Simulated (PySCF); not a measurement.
# CH₁₀B₂NP: core binding energies at several levels of theory, part 4 of 4

PySCF 2.14.0. Atoms count from 0.

## Step 9: Core-electron binding energies: SCAN, X2C

What the job is given:

```
{"job": {"kind": "xps", "basis": "def2-TZVP"}, "charge": 0, "multiplicity": 1}
C      1.970722     0.169363    -0.382192
B      0.550777     0.493596     0.271990
N     -0.178496    -0.764321     0.968338
B     -1.664653    -0.623329     0.380392
P     -1.036246     0.720040    -0.934989
H      2.712143    -0.091117     0.394038
H      1.945861    -0.666540    -1.103454
H      2.368867     1.045996    -0.917559
H      0.505710     1.441702     1.040097
H      0.251436    -1.646135     0.691635
H     -0.146320    -0.726319     1.985376
H     -2.402793    -0.082678     1.180663
H     -2.091910    -1.652539    -0.104842
H     -0.946048     0.338040    -2.295063
H     -1.676720     1.975174    -1.020566
```

With the program's defaults for keys left out, this is: delta-SCF UKS SCAN, def2-TZVP on the ionised atom, pcseg-1 elsewhere, spin-free X2C.

Standard output:

```text
ground state, core basis on atom 0 (C), 141 functions
  cycle   1  E = -490.58549942  |g| = 5.36e-01
  cycle   2  E = -490.49771727  |g| = 7.69e-01
  cycle   3  E = -490.67269623  |g| = 7.82e-02
  cycle   4  E = -490.67439413  |g| = 3.30e-02
  cycle   5  E = -490.67465513  |g| = 9.46e-03
  cycle   6  E = -490.67467292  |g| = 3.20e-03
  cycle   7  E = -490.67467505  |g| = 8.16e-04
  cycle   8  E = -490.67467611  |g| = 1.93e-04
  E(ground) = -490.70386742 Eh
hole in C 1s of atom 0
  cycle   1  E = -479.47025421  |g| = 1.47e+00
  cycle   2  E = -479.00109615  |g| = 1.54e+00
  cycle   3  E = -479.96293829  |g| = 3.46e-01
  cycle   4  E = -480.01311709  |g| = 8.73e-02
  cycle   5  E = -480.01702953  |g| = 2.80e-02
  cycle   6  E = -480.01739586  |g| = 8.24e-03
  cycle   7  E = -480.01742785  |g| = 3.30e-03
  cycle   8  E = -480.01743434  |g| = 1.31e-03
  cycle   9  E = -480.01743591  |g| = 6.22e-04
  cycle  10  E = -480.01743638  |g| = 2.41e-04
  E(ion) = -480.04566471 Eh   <S^2> = 0.7651   hole on atom = 1.000   binding energy = 290.024 eV
ground state, core basis on atom 1 (B), 141 functions
  cycle   1  E = -490.66962907  |g| = 3.39e-02
  cycle   2  E = -490.66928960  |g| = 4.47e-02
  cycle   3  E = -490.66989041  |g| = 5.34e-03
  cycle   4  E = -490.66989837  |g| = 2.52e-03
  cycle   5  E = -490.66990035  |g| = 3.45e-04
  E(ground) = -490.70043205 Eh
hole in B 1s of atom 1
  cycle   1  E = -483.08191469  |g| = 1.16e+00
  cycle   2  E = -482.27844267  |g| = 1.54e+00
  cycle   3  E = -483.42927263  |g| = 3.34e-01
  cycle   4  E = -483.49245916  |g| = 8.93e-02
  cycle   5  E = -483.49636074  |g| = 3.74e-02
  cycle   6  E = -483.49706460  |g| = 9.29e-03
  cycle   7  E = -483.49712642  |g| = 5.44e-03
  cycle   8  E = -483.49715606  |g| = 2.71e-03
  cycle   9  E = -483.49716777  |g| = 1.09e-03
  cycle  10  E = -483.49717079  |g| = 3.59e-04
  E(ion) = -483.53029430 Eh   <S^2> = 0.7773   hole on atom = 1.000   binding energy = 195.109 eV
ground state, core basis on atom 2 (N), 141 functions
  cycle   1  E = -490.68729759  |g| = 1.39e-02
  cycle   2  E = -490.68727728  |g| = 1.45e-02
  cycle   3  E = -490.68733247  |g| = 3.91e-03
  cycle   4  E = -490.68733767  |g| = 1.60e-03
  cycle   5  E = -490.68733828  |g| = 2.41e-04
  E(ground) = -490.71424291 Eh
hole in N 1s of atom 2
  cycle   1  E = -475.06619947  |g| = 1.81e+00
  cycle   2  E = -474.36661897  |g| = 1.93e+00
  cycle   3  E = -475.65196854  |g| = 4.70e-01
  cycle   4  E = -475.72987534  |g| = 1.58e-01
  cycle   5  E = -475.74522210  |g| = 4.21e-02
  cycle   6  E = -475.74629837  |g| = 7.06e-03
  cycle   7  E = -475.74632555  |g| = 3.96e-03
  cycle   8  E = -475.74633529  |g| = 1.17e-03
  cycle   9  E = -475.74633644  |g| = 4.40e-04
  E(ion) = -475.77308307 Eh   <S^2> = 0.7644   hole on atom = 1.000   binding energy = 406.570 eV
ground state, core basis on atom 3 (B), 141 functions
  cycle   1  E = -490.66896042  |g| = 3.05e-02
  cycle   2  E = -490.66880478  |g| = 3.32e-02
  cycle   3  E = -490.66913382  |g| = 6.08e-03
  cycle   4  E = -490.66914714  |g| = 2.34e-03
  cycle   5  E = -490.66914929  |g| = 3.30e-04
  E(ground) = -490.69964035 Eh
hole in B 1s of atom 3
  cycle   1  E = -483.08738720  |g| = 1.15e+00
  cycle   2  E = -482.34591785  |g| = 1.46e+00
  cycle   3  E = -483.43217546  |g| = 3.31e-01
  cycle   4  E = -483.49519504  |g| = 9.49e-02
  cycle   5  E = -483.49986522  |g| = 3.23e-02
  cycle   6  E = -483.50037374  |g| = 9.59e-03
  cycle   7  E = -483.50043005  |g| = 5.29e-03
  cycle   8  E = -483.50045392  |g| = 2.39e-03
  cycle   9  E = -483.50046181  |g| = 9.94e-04
  cycle  10  E = -483.50046218  |g| = 4.96e-04
  E(ion) = -483.53285881 Eh   <S^2> = 0.7739   hole on atom = 1.000   binding energy = 195.018 eV
ground state, core basis on atom 4 (P), 143 functions
  cycle   1  E = -490.69483518  |g| = 2.19e-02
  cycle   2  E = -490.69482449  |g| = 2.17e-02
  cycle   3  E = -490.69496959  |g| = 3.89e-03
  cycle   4  E = -490.69497520  |g| = 1.01e-03
  cycle   5  E = -490.69497419  |g| = 2.38e-04
  E(ground) = -490.69476154 Eh
hole in P 1s of atom 4
  cycle   1  E = -410.51131417  |g| = 3.20e+00
  cycle   2  E = -410.30855449  |g| = 1.90e+00
  cycle   3  E = -411.04326927  |g| = 8.43e-01
  cycle   4  E = -411.51948865  |g| = 1.66e-01
  cycle   5  E = -411.53023474  |g| = 1.00e-01
  cycle   6  E = -411.53553215  |g| = 1.61e-02
  cycle   7  E = -411.53565209  |g| = 7.08e-03
  cycle   8  E = -411.53567635  |g| = 1.81e-03
  cycle   9  E = -411.53567974  |g| = 4.88e-04
  E(ion) = -411.53717695 Eh   <S^2> = 0.7518   hole on atom = 1.000   binding energy = 2153.988 eV
hole in P 2p of atom 4
  cycle   1  E = -485.25761787  |g| = 1.33e+00
  cycle   2  E = -484.85901085  |g| = 1.29e+00
  cycle   3  E = -485.54846792  |g| = 3.59e-01
  cycle   4  E = -485.63625292  |g| = 1.05e-01
  cycle   5  E = -485.64083881  |g| = 6.02e-02
  cycle   6  E = -485.64276237  |g| = 1.00e-02
  cycle   7  E = -485.64280528  |g| = 5.44e-03
  cycle   8  E = -485.64282130  |g| = 1.44e-03
  cycle   9  E = -485.64282331  |g| = 7.23e-04
  cycle  10  E = -485.64282355  |g| = 3.26e-04
  E(ion) = -485.65492089 Eh   <S^2> = 0.7536   hole on atom = 1.002   binding energy = 137.141 eV
  2p3/2 = 136.783 eV   2p1/2 = 137.656 eV
```

Wall time 30 s (1 thread of Intel Xeon 6975P-C, shared host); peak memory 0.5 GiB.

The holes in one table. −ε is the ground-state orbital energy:

| hole | stands for | environment | ΔSCF (eV; 2p as the shell's mean) | −ε (eV) | ⟨S²⟩ |
| --- | --- | --- | --- | --- | --- |
| C1s on C0 | C0 | methyl carbon bonded to B | 290.02 | 272.5 | 0.765 |
| B1s on B1 | B1 | boron bonded to C, N, P, H, in a 4-membered ring | 195.11 | 179.5 | 0.777 |
| N1s on N2 | N2 | donor nitrogen of a Lewis adduct | 406.57 | 386.9 | 0.764 |
| B1s on B3 | B3 | boron bonded to N, P, 2 H, in a 4-membered ring | 195.02 | 179.4 | 0.774 |
| P1s on P4 | P4 | phosphorus bonded to 2 B, 2 H, in a 4-membered ring | 2153.99 | 2093.9 | 0.752 |
| P2p on P4 | P4 | phosphorus bonded to 2 B, 2 H, in a 4-membered ring | 137.07 | 126.0 | 0.754 |

With the spin-orbit splitting: P4 2p3/2 136.78, 2p1/2 137.66 eV. The table gives each 2p level as the mean over the whole 2p shell (two parts 2p3/2, one part 2p1/2), which differs a little from the single hole in the log.

## Step 10: Core-electron binding energies: SCAN, non-relativistic

Same as in step 9 but for these lines:

```diff
@@ -1,2 +1,2 @@
-{"job": {"kind": "xps", "basis": "def2-TZVP"}, "charge": 0, "multiplicity": 1}
+{"job": {"kind": "xps", "x2c": false}, "charge": 0, "multiplicity": 1}
 C      1.970722     0.169363    -0.382192
```

Method: delta-SCF UKS SCAN, pcX-2 on the ionised atom, pcseg-1 elsewhere, non-relativistic.

Standard output:

```text
ground state, core basis on atom 0 (C), 155 functions
  cycle   1  E = -489.79180416  |g| = 5.38e-01
  cycle   2  E = -489.70466078  |g| = 7.69e-01
  cycle   3  E = -489.87860597  |g| = 7.76e-02
  cycle   4  E = -489.88020357  |g| = 3.57e-02
  cycle   5  E = -489.88050575  |g| = 9.93e-03
  cycle   6  E = -489.88052545  |g| = 3.47e-03
  cycle   7  E = -489.88052878  |g| = 9.35e-04
  cycle   8  E = -489.88052830  |g| = 1.91e-04
  E(ground) = -489.90964963 Eh
hole in C 1s of atom 0
  cycle   1  E = -478.67824988  |g| = 1.50e+00
  cycle   2  E = -478.16246418  |g| = 1.70e+00
  cycle   3  E = -479.20442592  |g| = 3.01e-01
  cycle   4  E = -479.23740935  |g| = 8.90e-02
  cycle   5  E = -479.24089069  |g| = 3.62e-02
  cycle   6  E = -479.24146747  |g| = 9.17e-03
  cycle   7  E = -479.24148924  |g| = 6.01e-03
  cycle   8  E = -479.24151006  |g| = 1.25e-03
  cycle   9  E = -479.24151179  |g| = 7.59e-04
  cycle  10  E = -479.24151246  |g| = 2.88e-04
  E(ion) = -479.26991365 Eh   <S^2> = 0.7667   hole on atom = 1.000   binding energy = 289.522 eV
ground state, core basis on atom 1 (B), 155 functions
  cycle   1  E = -489.87465632  |g| = 4.23e-02
  cycle   2  E = -489.87438451  |g| = 4.02e-02
  cycle   3  E = -489.87482856  |g| = 1.28e-02
  cycle   4  E = -489.87488049  |g| = 3.34e-03
  cycle   5  E = -489.87488206  |g| = 5.49e-04
  cycle   6  E = -489.87488230  |g| = 9.85e-05
  E(ground) = -489.90614809 Eh
hole in B 1s of atom 1
  cycle   1  E = -482.28882099  |g| = 1.18e+00
  cycle   2  E = -481.41276514  |g| = 1.68e+00
  cycle   3  E = -482.66943164  |g| = 2.88e-01
  cycle   4  E = -482.71109639  |g| = 1.08e-01
  cycle   5  E = -482.71646825  |g| = 3.97e-02
  cycle   6  E = -482.71715887  |g| = 1.17e-02
  cycle   7  E = -482.71722869  |g| = 6.74e-03
  cycle   8  E = -482.71726630  |g| = 2.45e-03
  cycle   9  E = -482.71727333  |g| = 1.24e-03
  cycle  10  E = -482.71727633  |g| = 4.46e-04
  E(ion) = -482.75023456 Eh   <S^2> = 0.7815   hole on atom = 1.000   binding energy = 194.722 eV
ground state, core basis on atom 2 (N), 155 functions
  cycle   1  E = -489.89384491  |g| = 4.54e-02
  cycle   2  E = -489.89381281  |g| = 1.68e-02
  cycle   3  E = -489.89378990  |g| = 1.90e-02
  cycle   4  E = -489.89389314  |g| = 2.34e-03
  cycle   5  E = -489.89389209  |g| = 2.74e-04
  E(ground) = -489.92071706 Eh
hole in N 1s of atom 2
  cycle   1  E = -474.27897363  |g| = 1.86e+00
  cycle   2  E = -473.53815818  |g| = 2.12e+00
  cycle   3  E = -474.91108832  |g| = 4.10e-01
  cycle   4  E = -474.96167845  |g| = 1.61e-01
  cycle   5  E = -474.97728355  |g| = 4.36e-02
  cycle   6  E = -474.97842151  |g| = 8.35e-03
  cycle   7  E = -474.97845630  |g| = 4.41e-03
  cycle   8  E = -474.97846709  |g| = 1.26e-03
  cycle   9  E = -474.97846897  |g| = 5.14e-04
  cycle  10  E = -474.97846968  |g| = 1.79e-04
  E(ion) = -475.00526237 Eh   <S^2> = 0.7655   hole on atom = 1.000   binding energy = 405.870 eV
ground state, core basis on atom 3 (B), 155 functions
  cycle   1  E = -489.87394156  |g| = 4.14e-02
  cycle   2  E = -489.87378809  |g| = 3.32e-02
  cycle   3  E = -489.87407790  |g| = 1.23e-02
  cycle   4  E = -489.87412733  |g| = 2.92e-03
  cycle   5  E = -489.87412971  |g| = 5.47e-04
  cycle   6  E = -489.87413047  |g| = 1.05e-04
  E(ground) = -489.90536487 Eh
hole in B 1s of atom 3
  cycle   1  E = -482.29453754  |g| = 1.17e+00
  cycle   2  E = -481.46403164  |g| = 1.63e+00
  cycle   3  E = -482.67369233  |g| = 2.85e-01
  cycle   4  E = -482.71434528  |g| = 1.11e-01
  cycle   5  E = -482.72051426  |g| = 3.33e-02
  cycle   6  E = -482.72099055  |g| = 1.23e-02
  cycle   7  E = -482.72105866  |g| = 7.05e-03
  cycle   8  E = -482.72109201  |g| = 2.21e-03
  cycle   9  E = -482.72109687  |g| = 1.08e-03
  cycle  10  E = -482.72109993  |g| = 5.72e-04
  cycle  11  E = -482.72110004  |g| = 1.86e-04
  E(ion) = -482.75336948 Eh   <S^2> = 0.7782   hole on atom = 1.000   binding energy = 194.616 eV
ground state, core basis on atom 4 (P), 166 functions
  cycle   1  E = -489.91273315  |g| = 4.52e-02
  cycle   2  E = -489.91266851  |g| = 3.99e-02
  cycle   3  E = -489.91295960  |g| = 6.06e-03
  cycle   4  E = -489.91296773  |g| = 2.31e-03
  cycle   5  E = -489.91297006  |g| = 8.07e-04
  cycle   6  E = -489.91297038  |g| = 1.15e-04
  E(ground) = -489.91306132 Eh
hole in P 1s of atom 4
  cycle   1  E = -409.97349848  |g| = 4.68e+00
  cycle   2  E = -409.85093522  |g| = 2.28e+00
  cycle   3  E = -410.46832075  |g| = 1.00e+00
  cycle   4  E = -411.07454210  |g| = 2.74e-01
  cycle   5  E = -411.11190510  |g| = 1.08e-01
  cycle   6  E = -411.11728704  |g| = 3.69e-02
  cycle   7  E = -411.11789632  |g| = 1.03e-02
  cycle   8  E = -411.11793612  |g| = 5.04e-03
  cycle   9  E = -411.11794907  |g| = 8.32e-04
  cycle  10  E = -411.11794926  |g| = 2.47e-04
  E(ion) = -411.11841747 Eh   <S^2> = 0.7520   hole on atom = 1.000   binding energy = 2144.111 eV
hole in P 2p of atom 4
  cycle   1  E = -484.48408849  |g| = 1.38e+00
  cycle   2  E = -484.14810960  |g| = 1.34e+00
  cycle   3  E = -484.80470706  |g| = 3.22e-01
  cycle   4  E = -484.86990949  |g| = 1.09e-01
  cycle   5  E = -484.87484894  |g| = 5.78e-02
  cycle   6  E = -484.87652549  |g| = 1.32e-02
  cycle   7  E = -484.87658890  |g| = 7.20e-03
  cycle   8  E = -484.87661549  |g| = 1.44e-03
  cycle   9  E = -484.87661742  |g| = 8.03e-04
  cycle  10  E = -484.87661737  |g| = 3.06e-04
  E(ion) = -484.88830013 Eh   <S^2> = 0.7542   hole on atom = 1.002   binding energy = 136.731 eV
  2p3/2 = 136.502 eV   2p1/2 = 137.382 eV
```

It took 32 s on 1 thread of Intel Xeon 6975P-C, shared host; peak memory 0.62 GiB.

Binding energies by hole, beside the orbital energy of the ground state; the difference holds orbital relaxation and, for a density functional, its self-interaction error:

| hole | stands for | environment | ΔSCF (eV; 2p as the shell's mean) | −ε (eV) | ⟨S²⟩ |
| --- | --- | --- | --- | --- | --- |
| C1s on C0 | C0 | methyl carbon bonded to B | 289.52 | 272.5 | 0.767 |
| B1s on B1 | B1 | boron bonded to C, N, P, H, in a 4-membered ring | 194.72 | 179.5 | 0.782 |
| N1s on N2 | N2 | donor nitrogen of a Lewis adduct | 405.87 | 386.8 | 0.766 |
| B1s on B3 | B3 | boron bonded to N, P, 2 H, in a 4-membered ring | 194.62 | 179.3 | 0.778 |
| P1s on P4 | P4 | phosphorus bonded to 2 B, 2 H, in a 4-membered ring | 2144.11 | 2087.3 | 0.752 |
| P2p on P4 | P4 | phosphorus bonded to 2 B, 2 H, in a 4-membered ring | 136.80 | 125.9 | 0.754 |

With the spin-orbit splitting: P4 2p3/2 136.50, 2p1/2 137.38 eV. The table gives each 2p level as the mean over the whole 2p shell (two parts 2p3/2, one part 2p1/2), which differs a little from the single hole in the log.

## Step 11: What came out

What follows sums up all 4 parts.

| quantity | value |
| --- | --- |
| point group | C1 |
| rotational constants (main isotopes) | 5.02, 3.27, 2.23 GHz |
| B1s binding energies, SCAN/pcX-2 | B1 194.77, B3 194.66 eV |
| C1s binding energies, SCAN/pcX-2 | C0 289.63 eV |
| N1s binding energies, SCAN/pcX-2 | N2 406.08 eV |
| P1s binding energies, SCAN/pcX-2 | P4 2149.96 eV |
| P2p binding energies, SCAN/pcX-2 | P4 136.76 eV |
| B1s binding energies, B3LYP/pcX-2 | B1 195.01, B3 194.91 eV |
| C1s binding energies, B3LYP/pcX-2 | C0 289.71 eV |
| N1s binding energies, B3LYP/pcX-2 | N2 405.96 eV |
| P1s binding energies, B3LYP/pcX-2 | P4 2148.23 eV |
| P2p binding energies, B3LYP/pcX-2 | P4 136.62 eV |
| B1s binding energies, PBE0/pcX-2 | B1 194.37, B3 194.25 eV |
| C1s binding energies, PBE0/pcX-2 | C0 289.16 eV |
| N1s binding energies, PBE0/pcX-2 | N2 405.53 eV |
| P1s binding energies, PBE0/pcX-2 | P4 2147.54 eV |
| P2p binding energies, PBE0/pcX-2 | P4 136.40 eV |
| B1s binding energies, PBE/pcX-2 | B1 194.02, B3 193.90 eV |
| C1s binding energies, PBE/pcX-2 | C0 288.82 eV |
| N1s binding energies, PBE/pcX-2 | N2 405.20 eV |
| P1s binding energies, PBE/pcX-2 | P4 2146.28 eV |
| P2p binding energies, PBE/pcX-2 | P4 135.98 eV |
| B1s binding energies, HF/pcX-2 | B1 194.59, B3 194.52 eV |
| C1s binding energies, HF/pcX-2 | C0 289.42 eV |
| N1s binding energies, HF/pcX-2 | N2 405.64 eV |
| P1s binding energies, HF/pcX-2 | P4 2150.85 eV |
| P2p binding energies, HF/pcX-2 | P4 136.23 eV |
| B1s binding energies, SCAN/pcX-1 | B1 194.76, B3 194.65 eV |
| C1s binding energies, SCAN/pcX-1 | C0 289.63 eV |
| N1s binding energies, SCAN/pcX-1 | N2 406.13 eV |
| P1s binding energies, SCAN/pcX-1 | P4 2150.01 eV |
| P2p binding energies, SCAN/pcX-1 | P4 136.89 eV |
| B1s binding energies, SCAN/def2-TZVP | B1 195.11, B3 195.02 eV |
| C1s binding energies, SCAN/def2-TZVP | C0 290.02 eV |
| N1s binding energies, SCAN/def2-TZVP | N2 406.57 eV |
| P1s binding energies, SCAN/def2-TZVP | P4 2153.99 eV |
| P2p binding energies, SCAN/def2-TZVP | P4 137.07 eV |
| B1s binding energies, SCAN/pcX-2, non-relativistic | B1 194.72, B3 194.62 eV |
| C1s binding energies, SCAN/pcX-2, non-relativistic | C0 289.52 eV |
| N1s binding energies, SCAN/pcX-2, non-relativistic | N2 405.87 eV |
| P1s binding energies, SCAN/pcX-2, non-relativistic | P4 2144.11 eV |
| P2p binding energies, SCAN/pcX-2, non-relativistic | P4 136.80 eV |

In words: Single values in the summary come from the first sound run of each kind (SCAN/pcX-2), which need not be the best level. The start of the PBE0/def2-SVP relaxation was shaken at random by about 0.01 Å, so part of the energy gained, and of the first lengths quoted, undoes that. Over 16 steps the energy fell by 0.209 eV; of the close pairs, B3–P4 changed most, 1.929 to 1.982 Å. No frequency check was run at this level, so the end point may be a saddle. At SCAN/pcX-2: B1 (boron bonded to C, N, P, H, in a 4-membered ring) binds its B1s electron 0.11 eV more tightly than B3 (boron bonded to N, P, 2 H, in a 4-membered ring). At B3LYP/pcX-2: B1 (boron bonded to C, N, P, H, in a 4-membered ring) binds its B1s electron 0.10 eV more tightly than B3 (boron bonded to N, P, 2 H, in a 4-membered ring). At PBE0/pcX-2: B1 (boron bonded to C, N, P, H, in a 4-membered ring) binds its B1s electron 0.12 eV more tightly than B3 (boron bonded to N, P, 2 H, in a 4-membered ring). At PBE/pcX-2: The B1s levels kept as sound span 0.12 eV, from B3 (boron bonded to N, P, 2 H, in a 4-membered ring) up to B1 (boron bonded to C, N, P, H, in a 4-membered ring). At HF/pcX-2: the B1s levels computed lie within 0.08 eV of one another, too close to rank. At SCAN/def2-TZVP: The B1s levels kept as sound span 0.09 eV, from B3 (boron bonded to N, P, 2 H, in a 4-membered ring) up to B1 (boron bonded to C, N, P, H, in a 4-membered ring).
